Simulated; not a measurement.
# CaMn3O4: the cost of one run

Computed with an electronic-structure code (DFT PBE, scalar-relativistic, plane waves, PAW, unless a step's input says otherwise).

2 further runs of the same task are left out: 2 set aside as unsound or not needed.

**1. The system as given**

The structure is tetragonal, space group P4/mmm (No. 123). The conventional cell has a = 3.246 Å, b = 3.246 Å, c = 8.776 Å, α = 90.00°, β = 90.00°, γ = 90.00°. Ca (site symmetry 4/mmm) is surrounded by 6 O at 2.29 to 2.31 Å. Around Mn (site symmetry 4mm) lie 6 O at 2.12 to 2.30 Å. Around Mn (site symmetry 4/mmm) lie 6 O at 2.08 to 2.29 Å. O (site symmetry 4mm) is surrounded by 5 Mn at 2.08 to 2.30 Å and 1 Ca at 2.31 Å. Around O (site symmetry 4/mmm) lie 2 Mn at 2.27 Å and 4 Ca at 2.29 Å. O (site symmetry 4/mmm) has 6 Mn at 2.12 to 2.29 Å as nearest neighbours.

As a file:

```xyz
8
Lattice="3.2455 0.0000 0.0000 0.0000 3.2455 0.0000 0.0000 0.0000 8.7761" Properties=species:S:1:pos:R:3 pbc="T T T"
Ca    0.0000    0.0000    0.0000
Mn    1.6228    1.6228    6.5072
Mn    0.0000    0.0000    4.3881
Mn    1.6228    1.6228    2.2690
O     0.0000    0.0000    2.3069
O     1.6228    1.6228    0.0000
O     0.0000    0.0000    6.4692
O     1.6228    1.6228    4.3881
```

**2. Volume x 0.97, shape and atoms relaxed**

input.yaml

```yaml
crystal:
  lattice:
    - [3.245529826, 0.0, 0.0]
    - [0.0, 3.245529826, 0.0]
    - [0.0, 0.0, 8.7761215477]
  atoms:
    - { symbol: Ca, position: [0.0, 0.0, 0.0] }
    - { symbol: Mn, position: [0.5, 0.5, 0.7414609968], spin: 4.47 }
    - { symbol: Mn, position: [0.0, 0.0, 0.5], spin: 4.4 }
    - { symbol: Mn, position: [0.5, 0.5, 0.2585390032], spin: 4.47 }
    - { symbol: O, position: [0.0, 0.0, 0.2628619498], spin: 0.22 }
    - { symbol: O, position: [0.5, 0.5, 0.0] }
    - { symbol: O, position: [0.0, 0.0, 0.7371380502], spin: 0.22 }
    - { symbol: O, position: [0.5, 0.5, 0.5], spin: 0.29 }
basis:
  ecutwfc: 420
kpoints:
  mp_grid: { grid: [12, 12, 4] }
hamiltonian:
  xc: pbe
scf:
  occupations: { method: gaussian, width: 0.1 }
output:
  forces: true
  stress: true
  eigenvalues: true
  populations: true
magnetization:
  spin_polarized: true
relax:
  adjacent_minimum: "off"
  f_tol: 0.01
  max_steps: 30
  cell: { stress_tol: 0.1, fix: [volume] }
```

Run with:

```console
$ dft run input.yaml --threads 2 --pin off --max-ram 5120MiB --backend cpu --events-out ev --progress --plain --runs-dir out
```

**Question.** How long does this run take on 2 threads of Intel Xeon Platinum 8375C at 2.90GHz (Ice Lake), shared host, and how much memory does it need?

About 2.5 min, with a peak of 0.91 GiB.
